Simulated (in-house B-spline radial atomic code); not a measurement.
**Sm¹⁷⁺: excited configurations in jj coupling**

Aim: the energies of several excited configurations of Sm¹⁷⁺ above a reference configuration, each from its own self-consistent run.

Method: Dirac-Hartree-Fock, average of configuration, Fermi nucleus, basis-set limit. Code: in-house B-spline radial atomic code version 1.

**1. The system**

* element: samarium (Z = 62)
* charge: +17
* electrons: 45
* configuration: 1s2 2s2 2p6 3s2 3p6 3d10 4s2 4p6 4d-4 4d+5
* Hamiltonian: Dirac-Coulomb
* nucleus: Fermi, rms radius 5.082 fm

In configurations, a minus sign after the shell means j = l − 1/2 and a plus sign j = l + 1/2; the count of electrons follows.

Input settings:

```ini
Z = 62
electrons = 45.0
configuration = 1s2 2s2 2p6 3s2 3p6 3d10 4s2 4p6 4d-4 4d+5
hamiltonian = dirac
method = hf
spin_polarised = False
nucleus = fermi
rms_radius = 5.0819
mass_number = 152
atomic_mass = 151.919738646
speed_of_light = 137.035999084
```

This reference run was done before. Its total energy is -10333.043864 hartree, and its levels are (the highest eight at most):

| orbital | occupation | energy (eV) | <r> (bohr) |
| --- | --- | --- | --- |
| 3p3/2 | 4 | -1851.30 | 0.2556 |
| 3d3/2 | 4 | -1537.47 | 0.2274 |
| 3d5/2 | 6 | -1509.92 | 0.2317 |
| 4s1/2 | 2 | -745.46 | 0.5611 |
| 4p1/2 | 2 | -672.11 | 0.5700 |
| 4p3/2 | 4 | -639.68 | 0.5925 |
| 4d3/2 | 4 | -516.29 | 0.6107 |
| 4d5/2 | 5 | -510.17 | 0.6179 |

**2. Configuration 1s2 2s2 2p6 3s2 3p6 3d10 4s2 4p6 4d-3 4d+5 8p+1**

The settings differ from step 1 so:

```diff
@@ -2,3 +2,3 @@
 electrons = 45.0
-configuration = 1s2 2s2 2p6 3s2 3p6 3d10 4s2 4p6 4d-4 4d+5
+configuration = 1s2 2s2 2p6 3s2 3p6 3d10 4s2 4p6 4d-3 4d+5 8p+1
 hamiltonian = dirac
```

Main fields of the result record, rounded:

```text
status: converged
iterations: 9
energy [hartree]: {"total": -10317.6139033, "kinetic": 11194.176047, "nuclear": -24566.6391456, "coulomb": 3270.26013886, "exact_exchange": -215.410943522}
breit [hartree]: {"gaunt": 10.36542, "retardation": -1.085565, "frequency_dependence": -0.1339928}
qed [hartree]: {"self_energy": 7.227779, "uehling": -1.131769, "wichmann_kroll": 0.03391043}
recoil [hartree]: 0.02440147
total_with_corrections [hartree]: -10302.313723
orbitals [hartree, bohr; first row names the columns]:
  - ["name", "occ", "eps", "<r>"]
  - ["1s1/2", 2.0, -1747.2158, 0.022739]
  - ["2s1/2", 2.0, -303.15235, 0.096402]
  - ["2p1/2", 2.0, -287.47284, 0.080823]
  - ["2p3/2", 4.0, -265.2696, 0.087406]
  - ["3s1/2", 2.0, -80.653562, 0.25306]
  - ["3p1/2", 2.0, -73.901551, 0.24303]
  - ["3p3/2", 4.0, -69.290965, 0.25533]
  - ["3d3/2", 4.0, -57.739694, 0.22759]
  - ["3d5/2", 6.0, -56.766061, 0.23141]
  - ["4s1/2", 2.0, -28.403966, 0.55778]
  - ["4p1/2", 2.0, -25.609134, 0.56607]
  - ["4p3/2", 4.0, -24.508529, 0.58789]
  - ["4d3/2", 3.0, -19.963054, 0.60331]
  - ["4d5/2", 5.0, -19.748025, 0.61046]
  - ["8p3/2", 1.0, -3.4855137, 3.8369]
sum_r [bohr^k]: {"-1": 396.2461, "1": 18.3603, "2": 24.04701}
energy_minus_base [hartree]: 15.4299605
energy_minus_base_with_corrections [hartree]: 15.4230431
```

It took 0.84 s on 1 thread, shared host.

energy_minus_base is the energy less that of the reference run.

**3. Configuration 1s2 2s2 2p6 3s2 3p6 3d10 4s2 4p-1 4p+4 4d10**

The settings differ from step 2 so:

```diff
@@ -2,3 +2,3 @@
 electrons = 45.0
-configuration = 1s2 2s2 2p6 3s2 3p6 3d10 4s2 4p6 4d-3 4d+5 8p+1
+configuration = 1s2 2s2 2p6 3s2 3p6 3d10 4s2 4p-1 4p+4 4d10
 hamiltonian = dirac
```

From the record:

```text
status: converged
iterations: 9
energy [hartree]: {"total": -10327.148508, "kinetic": 11200.6206411, "nuclear": -24631.4040731, "coulomb": 3320.81130271, "exact_exchange": -217.176378744}
breit [hartree]: {"gaunt": 10.34468, "retardation": -1.083518, "frequency_dependence": -0.1340305}
qed [hartree]: {"self_energy": 7.225791, "uehling": -1.131464, "wichmann_kroll": 0.03390029}
recoil [hartree]: 0.02441315
total_with_corrections [hartree]: -10311.868734
orbitals [hartree, bohr; first row names the columns]:
  - ["name", "occ", "eps", "<r>"]
  - ["1s1/2", 2.0, -1746.1017, 0.022738]
  - ["2s1/2", 2.0, -301.90802, 0.096403]
  - ["2p1/2", 2.0, -286.21552, 0.080838]
  - ["2p3/2", 4.0, -264.03717, 0.087408]
  - ["3s1/2", 2.0, -79.479479, 0.25321]
  - ["3p1/2", 2.0, -72.676662, 0.2436]
  - ["3p3/2", 4.0, -68.128319, 0.25555]
  - ["3d3/2", 4.0, -56.569444, 0.22741]
  - ["3d5/2", 6.0, -55.600685, 0.23127]
  - ["4s1/2", 2.0, -27.348494, 0.56101]
  - ["4p1/2", 1.0, -24.800106, 0.56902]
  - ["4p3/2", 4.0, -23.594646, 0.59194]
  - ["4d3/2", 4.0, -18.88963, 0.61103]
  - ["4d5/2", 6.0, -18.795468, 0.61734]
sum_r [bohr^k]: {"-1": 397.2907, "1": 15.26967, "2": 8.265076}
energy_minus_base [hartree]: 5.89535582
energy_minus_base_with_corrections [hartree]: 5.86803204
```

It took 0.48 s on 1 thread, shared host.

**4. Run with 1s2 2s2 2p6 3s2 3p6 3d10 4s2 4p6 4d-3 4d+5 7p-1**

The settings differ from step 3 so:

```diff
@@ -2,3 +2,3 @@
 electrons = 45.0
-configuration = 1s2 2s2 2p6 3s2 3p6 3d10 4s2 4p-1 4p+4 4d10
+configuration = 1s2 2s2 2p6 3s2 3p6 3d10 4s2 4p6 4d-3 4d+5 7p-1
 hamiltonian = dirac
```

From the record:

```text
status: converged
iterations: 9
energy [hartree]: {"total": -10319.0142867, "kinetic": 11195.786791, "nuclear": -24575.009398, "coulomb": 3275.63942893, "exact_exchange": -215.431108569}
breit [hartree]: {"gaunt": 10.36713, "retardation": -1.085711, "frequency_dependence": -0.1339077}
qed [hartree]: {"self_energy": 7.227686, "uehling": -1.131777, "wichmann_kroll": 0.03391074}
recoil [hartree]: 0.024403
total_with_corrections [hartree]: -10303.7125517
orbitals [hartree, bohr; first row names the columns]:
  - ["name", "occ", "eps", "<r>"]
  - ["1s1/2", 2.0, -1747.0828, 0.022739]
  - ["2s1/2", 2.0, -303.02493, 0.096403]
  - ["2p1/2", 2.0, -287.34746, 0.080823]
  - ["2p3/2", 4.0, -265.14072, 0.087407]
  - ["3s1/2", 2.0, -80.530381, 0.25306]
  - ["3p1/2", 2.0, -73.781336, 0.24302]
  - ["3p3/2", 4.0, -69.166675, 0.25534]
  - ["3d3/2", 4.0, -57.616651, 0.2276]
  - ["3d5/2", 6.0, -56.641861, 0.23142]
  - ["4s1/2", 2.0, -28.287471, 0.55787]
  - ["4p1/2", 2.0, -25.496834, 0.56605]
  - ["4p3/2", 4.0, -24.391285, 0.58805]
  - ["4d3/2", 3.0, -19.848504, 0.60349]
  - ["4d5/2", 5.0, -19.631896, 0.61066]
  - ["7p1/2", 1.0, -4.8860411, 2.7301]
sum_r [bohr^k]: {"-1": 396.3811, "1": 17.25597, "2": 15.95507}
energy_minus_base [hartree]: 14.0295771
energy_minus_base_with_corrections [hartree]: 14.0242144
```

Run time: 0.82 s. Hardware: 1 thread, shared host.

**5. 1s2 2s2 2p6 3s2 3p6 3d10 4s2 4p6 4d-4 4d+4 7f+1**

The settings differ from step 4 so:

```diff
@@ -2,3 +2,3 @@
 electrons = 45.0
-configuration = 1s2 2s2 2p6 3s2 3p6 3d10 4s2 4p6 4d-3 4d+5 7p-1
+configuration = 1s2 2s2 2p6 3s2 3p6 3d10 4s2 4p6 4d-4 4d+4 7f+1
 hamiltonian = dirac
```

From the record:

```text
status: converged
iterations: 9
energy [hartree]: {"total": -10318.1276673, "kinetic": 11195.0661353, "nuclear": -24571.6950402, "coulomb": 3274.23741937, "exact_exchange": -215.736181703}
breit [hartree]: {"gaunt": 10.36917, "retardation": -1.085334, "frequency_dependence": -0.1338009}
qed [hartree]: {"self_energy": 7.227026, "uehling": -1.131762, "wichmann_kroll": 0.0339102}
recoil [hartree]: 0.02440088
total_with_corrections [hartree]: -10302.8240583
orbitals [hartree, bohr; first row names the columns]:
  - ["name", "occ", "eps", "<r>"]
  - ["1s1/2", 2.0, -1747.1318, 0.022739]
  - ["2s1/2", 2.0, -303.06349, 0.096402]
  - ["2p1/2", 2.0, -287.41535, 0.080828]
  - ["2p3/2", 4.0, -265.16376, 0.087404]
  - ["3s1/2", 2.0, -80.563735, 0.25307]
  - ["3p1/2", 2.0, -73.821527, 0.24307]
  - ["3p3/2", 4.0, -69.196302, 0.25532]
  - ["3d3/2", 4.0, -57.69118, 0.22717]
  - ["3d5/2", 6.0, -56.651003, 0.23148]
  - ["4s1/2", 2.0, -28.327936, 0.55796]
  - ["4p1/2", 2.0, -25.656224, 0.56611]
  - ["4p3/2", 4.0, -24.373916, 0.58831]
  - ["4d3/2", 4.0, -19.90505, 0.60391]
  - ["4d5/2", 4.0, -19.665657, 0.61089]
  - ["7f7/2", 1.0, -3.7768328, 3.2431]
sum_r [bohr^k]: {"-1": 396.3277, "1": 17.76432, "2": 19.54254}
energy_minus_base [hartree]: 14.9161966
energy_minus_base_with_corrections [hartree]: 14.9127078
```

It took 0.9 s on 1 thread, shared host.

**6. Configuration 1s2 2s2 2p6 3s2 3p6 3d-4 3d+5 4s2 4p6 4d-4 4d+5 6g-1**

The settings differ from step 5 so:

```diff
@@ -2,3 +2,3 @@
 electrons = 45.0
-configuration = 1s2 2s2 2p6 3s2 3p6 3d10 4s2 4p6 4d-4 4d+4 7f+1
+configuration = 1s2 2s2 2p6 3s2 3p6 3d-4 3d+5 4s2 4p6 4d-4 4d+5 6g-1
 hamiltonian = dirac
```

From the record:

```text
status: converged
iterations: 13
energy [hartree]: {"total": -10282.7349539, "kinetic": 11161.1805959, "nuclear": -24461.730595, "coulomb": 3229.72086206, "exact_exchange": -211.905816886}
breit [hartree]: {"gaunt": 10.33677, "retardation": -1.081637, "frequency_dependence": -0.133865}
qed [hartree]: {"self_energy": 7.230312, "uehling": -1.132298, "wichmann_kroll": 0.0339263}
recoil [hartree]: 0.02441446
total_with_corrections [hartree]: -10267.4573277
orbitals [hartree, bohr; first row names the columns]:
  - ["name", "occ", "eps", "<r>"]
  - ["1s1/2", 2.0, -1748.9573, 0.022739]
  - ["2s1/2", 2.0, -304.866, 0.096358]
  - ["2p1/2", 2.0, -289.28119, 0.080804]
  - ["2p3/2", 4.0, -266.94225, 0.087341]
  - ["3s1/2", 2.0, -81.607196, 0.25192]
  - ["3p1/2", 2.0, -74.97617, 0.24171]
  - ["3p3/2", 4.0, -70.152604, 0.25395]
  - ["3d3/2", 4.0, -58.977452, 0.22525]
  - ["3d5/2", 5.0, -55.189943, 0.21997]
  - ["4s1/2", 2.0, -28.57323, 0.55311]
  - ["4p1/2", 2.0, -25.872803, 0.56037]
  - ["4p3/2", 4.0, -24.620921, 0.58235]
  - ["4d3/2", 4.0, -20.08819, 0.59559]
  - ["4d5/2", 5.0, -22.587801, 0.61188]
  - ["6g7/2", 1.0, -4.6378262, 2.32]
sum_r [bohr^k]: {"-1": 394.5541, "1": 17.07118, "2": 13.95487}
energy_minus_base [hartree]: 50.3089099
energy_minus_base_with_corrections [hartree]: 50.2794384
```

It took 1.2 s on 1 thread, shared host.

**7. 1s2 2s2 2p6 3s2 3p6 3d10 4s2 4p6 4d-3 4d+6**

The settings differ from step 6 so:

```diff
@@ -2,3 +2,3 @@
 electrons = 45.0
-configuration = 1s2 2s2 2p6 3s2 3p6 3d-4 3d+5 4s2 4p6 4d-4 4d+5 6g-1
+configuration = 1s2 2s2 2p6 3s2 3p6 3d10 4s2 4p6 4d-3 4d+6
 hamiltonian = dirac
```

From the record:

```text
status: converged
iterations: 9
energy [hartree]: {"total": -10332.8367127, "kinetic": 11209.0128469, "nuclear": -24648.1278074, "coulomb": 3324.20663976, "exact_exchange": -217.928391947}
breit [hartree]: {"gaunt": 10.36974, "retardation": -1.086555, "frequency_dependence": -0.13387}
qed [hartree]: {"self_energy": 7.226715, "uehling": -1.131616, "wichmann_kroll": 0.03390583}
recoil [hartree]: 0.02440509
total_with_corrections [hartree]: -10317.5339913
orbitals [hartree, bohr; first row names the columns]:
  - ["name", "occ", "eps", "<r>"]
  - ["1s1/2", 2.0, -1745.8848, 0.022739]
  - ["2s1/2", 2.0, -301.81794, 0.096409]
  - ["2p1/2", 2.0, -286.12487, 0.080827]
  - ["2p3/2", 4.0, -263.94037, 0.087416]
  - ["3s1/2", 2.0, -79.410823, 0.25322]
  - ["3p1/2", 2.0, -72.650563, 0.24321]
  - ["3p3/2", 4.0, -68.052157, 0.25557]
  - ["3d3/2", 4.0, -56.473579, 0.22784]
  - ["3d5/2", 6.0, -55.528528, 0.23128]
  - ["4s1/2", 2.0, -27.402211, 0.56107]
  - ["4p1/2", 2.0, -24.585172, 0.57009]
  - ["4p3/2", 4.0, -23.573531, 0.59229]
  - ["4d3/2", 3.0, -18.964374, 0.61034]
  - ["4d5/2", 6.0, -18.763811, 0.61802]
sum_r [bohr^k]: {"-1": 397.5605, "1": 15.23446, "2": 8.212539}
energy_minus_base [hartree]: 0.207151172
energy_minus_base_with_corrections [hartree]: 0.20277479
```

Wall time 0.47 s (1 thread, shared host).

**8. The excitation energies**

| net move | configuration | energy above the reference (eV) | with Breit, QED, recoil (eV) | largest <r> (bohr) |
| --- | --- | --- | --- | --- |
| 4d3/2 → 4d5/2 | 1s2 2s2 2p6 3s2 3p6 3d10 4s2 4p6 4d-3 4d+6 | 5.637 | 5.518 | 0.618 |
| 4p1/2 → 4d5/2 | 1s2 2s2 2p6 3s2 3p6 3d10 4s2 4p-1 4p+4 4d10 | 160.42 | 159.68 | 0.617 |
| 4d3/2 → 7p1/2 | 1s2 2s2 2p6 3s2 3p6 3d10 4s2 4p6 4d-3 4d+5 7p-1 | 381.76 | 381.62 | 2.73 |
| 4d5/2 → 7f7/2 | 1s2 2s2 2p6 3s2 3p6 3d10 4s2 4p6 4d-4 4d+4 7f+1 | 405.89 | 405.80 | 3.24 |
| 4d3/2 → 8p3/2 | 1s2 2s2 2p6 3s2 3p6 3d10 4s2 4p6 4d-3 4d+5 8p+1 | 419.87 | 419.68 | 3.84 |
| 3d5/2 → 6g7/2 | 1s2 2s2 2p6 3s2 3p6 3d-4 3d+5 4s2 4p6 4d-4 4d+5 6g-1 | 1368.98 | 1368.17 | 2.32 |

**Reading.** The energies run from 5.637 eV (4d3/2 → 4d5/2) to 1368.98 eV (3d5/2 → 6g7/2). Koopmans' estimate of the ionisation threshold is 510.17 eV; 1 configuration exceeds it by over 2 % and could autoionise. Two partly filled shells share a symmetry and can mix in the average, which may lower the energy, for: 3d5/2 → 6g7/2. These are averages over configurations, without correlation, not spectroscopic levels.
